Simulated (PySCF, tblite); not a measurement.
# C₄H₈ClFGe₂: geometry, infrared bands and NMR shifts

What infrared bands and NMR shifts should C₄H₈ClFGe₂ (`F[C@@H](Cl)CC#[C][GeH2][GeH3]`) show?

Computed with tblite 0.8.0 and PySCF 2.14.0, with density-fitted response routines of our own, on a single molecule in the gas phase. Atoms count from 0, in the outputs and in this text.

### 1 The starting structure

16 atoms, charge 0, multiplicity 1; geometry from: force field or distance geometry start.

Bonds of the start (Å): F0–C1 1.39, C1–Cl2 1.76, C1–C3 1.50, C3–C4 1.46, C4–C5 1.22, C5–Ge6 1.91, Ge6–Ge7 2.38, C1–H8 1.11, C3–H9 1.12, C3–H10 1.13, Ge6–H11 1.56, Ge6–H12 1.58, Ge7–H13 1.56, Ge7–H14 1.57, Ge7–H15 1.55.

### 2 Geometry optimisation with GFN2-xTB

What the job is given:

```
{"job": {"kind": "relax", "xc": "GFN2-xTB", "basis": "xTB"}, "charge": 0, "multiplicity": 1}
F     -4.193400    -1.249200     0.360400
C     -2.903900    -0.915500    -0.047500
Cl    -3.033400    -0.060300    -1.579200
C     -2.360300    -0.005100     1.006700
C     -0.991700     0.391200     0.702200
C      0.138900     0.747800     0.435500
Ge     1.910200     1.334500     0.050600
Ge     3.412100    -0.501700     0.204700
H     -2.304400    -1.847400    -0.099400
H     -3.063700     0.871700     1.050700
H     -2.438100    -0.471600     2.032200
H      1.949900     1.931000    -1.390200
H      2.363600     2.424100     1.095300
H      4.794800     0.043900     0.690000
H      3.719700    -1.099200    -1.212900
H      2.992100    -1.585200     1.224500
```

Started as:

```console
$ OMP_NUM_THREADS=1 python probes_run.py task.json out
```

One launch serves the whole session: the jobs run in the order shown.

Output:

```text
step      E/eV     max force
  0    -699.25746    1.595
  1    -699.35574    1.953
  2    -699.39538    2.414
  3    -699.47608    0.534
  4    -699.51521    0.709
  5    -699.54455    0.506
  6    -699.55737    0.241
  7    -699.56376    0.176
  8    -699.56819    0.228
  9    -699.57277    0.201
 10    -699.57630    0.180
 11    -699.57840    0.100
 12    -699.57991    0.121
 13    -699.58149    0.118
 14    -699.58287    0.124
 15    -699.58374    0.095
 16    -699.58421    0.057
 17    -699.58454    0.055
 18    -699.58487    0.048
 19    -699.58516    0.051
 20    -699.58539    0.033
 21    -699.58556    0.036
 22    -699.58569    0.037
 23    -699.58579    0.026
 24    -699.58589    0.022
 25    -699.58598    0.024
 26    -699.58610    0.036
 27    -699.58623    0.032
 28    -699.58634    0.025
 29    -699.58640    0.018
 30    -699.58645    0.016
 31    -699.58651    0.024
 32    -699.58657    0.026
 33    -699.58663    0.024
 34    -699.58668    0.021
 35    -699.58672    0.026
 36    -699.58677    0.020
 37    -699.58681    0.016
 38    -699.58685    0.017
 39    -699.58690    0.022
 40    -699.58696    0.029
 41    -699.58703    0.028
 42    -699.58709    0.021
 43    -699.58714    0.019
 44    -699.58718    0.017
 45    -699.58725    0.025
 46    -699.58732    0.036
 47    -699.58740    0.034
 48    -699.58748    0.027
 49    -699.58755    0.025
 50    -699.58763    0.022
 51    -699.58772    0.032
 52    -699.58781    0.033
 53    -699.58791    0.026
 54    -699.58802    0.029
 55    -699.58812    0.025
 56    -699.58820    0.024
 57    -699.58828    0.018
 58    -699.58834    0.020
 59    -699.58837    0.014
 60    -699.58839    0.009
```

Step by step: (not every step is listed)

```
step  energy from step 0 (eV)  largest force (eV/Å)
   0                   0.0000                1.5953
   1                  -0.0983                1.9532
   2                  -0.1379                2.4141
   3                  -0.2186                0.5338
   4                  -0.2577                0.7088
   5                  -0.2871                0.5062
   6                  -0.2999                0.2413
   7                  -0.3063                0.1764
   8                  -0.3107                0.2280
  12                  -0.3225                0.1210
  16                  -0.3267                0.0568
  20                  -0.3279                0.0331
  24                  -0.3284                0.0215
  28                  -0.3289                0.0245
  32                  -0.3291                0.0262
  36                  -0.3293                0.0204
  40                  -0.3295                0.0293
  44                  -0.3297                0.0167
  48                  -0.3300                0.0271
  52                  -0.3303                0.0326
  55                  -0.3307                0.0253
  56                  -0.3307                0.0239
  57                  -0.3308                0.0179
  58                  -0.3309                0.0203
  59                  -0.3309                0.0139
  60                  -0.3309                0.0095
```

Close pairs (by a distance rule), those that changed most:

```
   bond  before (Å)  after (Å)  change (Å)
Ge7–H14       1.569      1.498      -0.070
Ge6–H12       1.576      1.506      -0.070
Ge7–H13       1.564      1.499      -0.065
Ge6–H11       1.560      1.505      -0.055
Ge7–H15       1.546      1.499      -0.048
 C3–H10       1.129      1.095      -0.035
  F0–C1       1.393      1.360      -0.033
  C3–H9       1.125      1.094      -0.031
```

The end geometry stands in the next job.

### 3 Vibrational analysis with GFN2-xTB

What the job is given:

```
{"job": {"kind": "ir", "xc": "GFN2-xTB", "basis": "xTB"}, "charge": 0, "multiplicity": 1}
F     -4.091305    -1.372315     0.305563
C     -2.857189    -0.909953    -0.031017
Cl    -2.979918    -0.077434    -1.606665
C     -2.347237     0.041361     1.043679
C     -0.990485     0.462998     0.753301
C      0.129459     0.823603     0.492748
Ge     1.904782     1.336616     0.053697
Ge     3.409447    -0.498598     0.201131
H     -2.207736    -1.782351    -0.167583
H     -3.005754     0.912854     1.094669
H     -2.379655    -0.478944     2.006102
H      1.815366     1.937530    -1.323277
H      2.243163     2.469138     0.987120
H      4.770859    -0.100099     0.684912
H      3.633642    -1.185757    -1.111443
H      2.944964    -1.569705     1.140619
```

Output:

```text
mode    cm-1     km/mol
  1     -15.7      0.02
  2      -7.7      0.32
  3      30.8      0.66
  4      36.0      0.18
  5      76.9      0.61
  6     148.9      2.33
  7     192.6     12.97
  8     251.2      8.78
  9     270.0      0.78
 10     302.1      5.24
 11     314.6     55.15
 12     318.6      2.41
 13     378.5     17.00
 14     412.4     28.15
 15     432.2      6.56
 16     444.2      0.11
 17     548.9     22.47
 18     637.1     93.89
 19     641.4    752.92
 20     652.2     44.19
 21     776.6    435.07
 22     851.3    144.36
 23     864.7     95.91
 24     866.3    117.91
 25     935.0     15.82
 26    1003.9     56.32
 27    1050.5     79.83
 28    1073.1      8.22
 29    1117.0      9.32
 30    1208.8     36.07
 31    1242.1      2.30
 32    1301.9     14.97
 33    1421.8     14.46
 34    1914.3    178.59
 35    1944.7    291.11
 36    1973.0    369.23
 37    2034.7    530.46
 38    2036.1    600.32
 39    2306.6     83.60
 40    2915.3      8.16
 41    2950.6      7.80
 42    2971.6      6.81
```

The strongest bands and the atoms that carry them (share of the mass-weighted mode):

```
cm⁻¹  km/mol                                   atoms
 641   752.9                      H12 60 %, H11 16 %
 777   435.1  H12 22 %, H11 21 %, H13 19 %, H14 18 %
 851   144.4  H12 33 %, H11 32 %, H14 15 %, H13 14 %
1914   178.6                      H12 48 %, H11 37 %
1945   291.1            H13 31 %, H14 28 %, H15 27 %
1973   369.2                      H11 56 %, H12 41 %
2035   530.5                      H13 55 %, H15 42 %
2036   600.3                      H14 64 %, H15 24 %
```

### 4 Shielding tensors: PBE0/pcSseg-1

Same as in step 3 but for these lines:

```diff
@@ -1,2 +1,2 @@
-{"job": {"kind": "ir", "xc": "GFN2-xTB", "basis": "xTB"}, "charge": 0, "multiplicity": 1}
+{"job": {"kind": "nmr", "xc": "PBE0", "basis": "pcSseg-1"}, "charge": 0, "multiplicity": 1}
 F     -4.091305    -1.372315     0.305563
```

Method: GIAO PBE0/pcSseg-1 NMR shielding, non-relativistic, gas phase.

Output:

```text
coarse grid: 66944 points
cycle   1  E = -4869.6224031881  dE = -4.129e-01  |g| = 1.324e+00  |ddm| = 4.291e+00
cycle   2  E = -4869.5139896208  dE =  1.084e-01  |g| = 1.463e+00  |ddm| = 2.014e+00
cycle   3  E = -4869.7629397772  dE = -2.490e-01  |g| = 2.467e-01  |ddm| = 1.365e+00
cycle   4  E = -4869.7715225610  dE = -8.583e-03  |g| = 1.422e-01  |ddm| = 3.027e-01
cycle   5  E = -4869.7757408437  dE = -4.218e-03  |g| = 3.744e-02  |ddm| = 1.191e-01
cycle   6  E = -4869.7760417598  dE = -3.009e-04  |g| = 5.088e-03  |ddm| = 3.053e-02
cycle   7  E = -4869.7760458780  dE = -4.118e-06  |g| = 1.378e-03  |ddm| = 7.041e-03
final grid: 137240 points
cycle   8  E = -4869.7759905397  dE =  5.400e-08  |g| = 1.613e-03  |ddm| = 4.639e-03
cycle   9  E = -4869.7759901669  dE =  3.728e-07  |g| = 2.137e-03  |ddm| = 4.227e-03
cycle  10  E = -4869.7759910699  dE = -9.030e-07  |g| = 3.407e-04  |ddm| = 2.403e-03
cycle  11  E = -4869.7759910965  dE = -2.658e-08  |g| = 9.782e-05  |ddm| = 3.059e-04
cycle  12  E = -4869.7759910986  dE = -2.135e-09  |g| = 1.002e-05  |ddm| = 8.254e-05
cycle  13  E = -4869.7759910986  dE = -3.365e-11  |g| = 2.742e-06  |ddm| = 1.280e-05
converged SCF energy = -4869.7759910986

GIAO shielding tensors (ppm)
atom      isotropic    diamagn.    paramagn.     s11        s22        s33       span
  0 F      316.262     465.510    -149.248    247.189    321.282    380.315    133.126
  1 C       74.879     249.986    -175.107     37.442     74.205    112.990     75.548
  2 Cl     690.556    1147.347    -456.792    430.368    615.392   1025.907    595.538
  3 C      151.983     248.984     -97.001    133.201    151.366    171.383     38.182
  4 C       77.048     272.944    -195.895    -20.588    -17.235    268.969    289.556
  5 C       99.214     271.670    -172.456     12.853     17.104    267.687    254.834
  6 Ge    1616.282    2754.699   -1138.417   1557.680   1617.196   1673.969    116.289
  7 Ge    1678.730    2754.688   -1075.958   1641.698   1670.089   1724.402     82.704
  8 H       25.335      30.650      -5.315     22.312     25.364     28.330      6.018
  9 H       28.646      27.887       0.759     24.985     27.880     33.073      8.088
 10 H       28.663      28.846      -0.183     23.374     28.398     34.218     10.844
 11 H       27.387      28.593      -1.206     20.063     22.885     39.213     19.149
 12 H       27.458      28.183      -0.725     19.893     22.728     39.753     19.860
 13 H       28.435      27.994       0.441     21.328     22.538     41.437     20.110
 14 H       28.349      28.574      -0.225     21.443     22.883     40.721     19.277
 15 H       28.416      28.854      -0.438     21.319     23.710     40.220     18.901
```

Run time: 88 s. Hardware: 1 thread of Arm Neoverse N1, shared host; peak memory 1.1 GiB.

The references, computed at this level on geometries of the same kind, shield at (ppm): ¹H TMS 31.72, ¹³C TMS 186.9, ¹⁹F CFCl3 170.9, ⁷³Ge GeMe4 1331, ³⁵Cl HCl 950. Their shielding less the atom's gives the shift. The references are single molecules in the gas phase, so shifts against H2O, NH3, PH3, H3PO4 or CFCl3 are not on the usual liquid scales and can be off by tens of ppm. Atoms listed in one row are averaged.

```
        atoms                               environment  σ (ppm)  δ (ppm)
           C1                 sp3 CH bonded to Cl and F     74.9    112.0
           C4                             alkyne carbon     77.0    109.9
           C5                             alkyne carbon     99.2     87.7
           C3                       propargylic sp3 CH2    152.0     34.9
           H8  hydrogen on an sp3 CH bonded to Cl and F    25.34     6.38
          H11   hydrogen on a germanium bonded to C, Ge    27.39     4.33
          H12   hydrogen on a germanium bonded to C, Ge    27.46     4.26
H13, H14, H15      hydrogen on a germanium bonded to Ge    28.40     3.32
           H9         hydrogen on a propargylic sp3 CH2    28.65     3.07
          H10         hydrogen on a propargylic sp3 CH2    28.66     3.05
           F0                 fluorine on an sp3 carbon    316.3   -145.3
          Cl2                      chlorine bonded to C      691      259
          Ge6            germanium bonded to C, Ge, 2 H     1616     -285
          Ge7               germanium bonded to Ge, 3 H     1679     -348
```

The run also stored atomic charges by several schemes (e):

```
atoms  Mulliken    IAO  Hirshfeld  ESP fit
   F0     -0.29  -0.29      -0.10    -0.18
   C1      0.19   0.20       0.10     0.04
  Cl2     -0.11  -0.09      -0.06    -0.11
   C3     -0.14  -0.29      -0.07    -0.06
   C4     -0.14  -0.03      -0.05    -0.11
   C5     -0.37  -0.31      -0.17    -0.22
  Ge6      0.29   0.41       0.27     0.25
  Ge7      0.00   0.21       0.21     0.11
```

Mayer bond orders: F0–C1 0.93, C1–Cl2 1.01, C1–C3 1.02, C3–C4 1.02, C4–C5 2.82, C5–Ge6 0.81, Ge6–Ge7 0.91.

### 5 What came out

```
                                                              quantity                                   value
                             strongest single infrared mode (GFN2-xTB)                    641 cm⁻¹, 753 km/mol
                                          zero-point energy (GFN2-xTB)                           58.4 kcal/mol
                                ¹³C shifts against TMS (PBE0/pcSseg-1)            112.0, 109.9, 87.7, 34.9 ppm
¹H shifts against TMS (PBE0/pcSseg-1, means over atoms taken as alike)  6.38, 4.33, 4.26, 3.32, 3.07, 3.05 ppm
                              ¹⁹F shifts against CFCl3 (PBE0/pcSseg-1)                              -145.3 ppm
                               ³⁵Cl shifts against HCl (PBE0/pcSseg-1)                                 259 ppm
                             ⁷³Ge shifts against GeMe4 (PBE0/pcSseg-1)                          -285, -348 ppm
```

Relaxing lowered the energy by 0.331 eV in 60 steps; the close pair that moved most is Ge7–H14, from 1.569 to 1.498 Å. The lowest mode is slightly imaginary (16i cm⁻¹), a soft motion within the noise of the Hessian, so the minimum is not strictly shown. The strongest single mode, at 641 cm⁻¹, moves mainly H12. Unscaled tight-binding wavenumbers are off by several per cent, some by more. Its intensities can rank the bands wrongly. H8 (hydrogen on an sp3 CH bonded to Cl and F) lies farthest downfield among hydrogen, at 6.38 ppm; its carbon carries Cl and F, hence the downfield position. At PBE0/pcSseg-1: Shielding is most anisotropic at Cl2 (span 596 ppm, paramagnetic term -457 ppm). Spin-orbit coupling is left out, which matters for shieldings and couplings at and beside the heavy atoms.
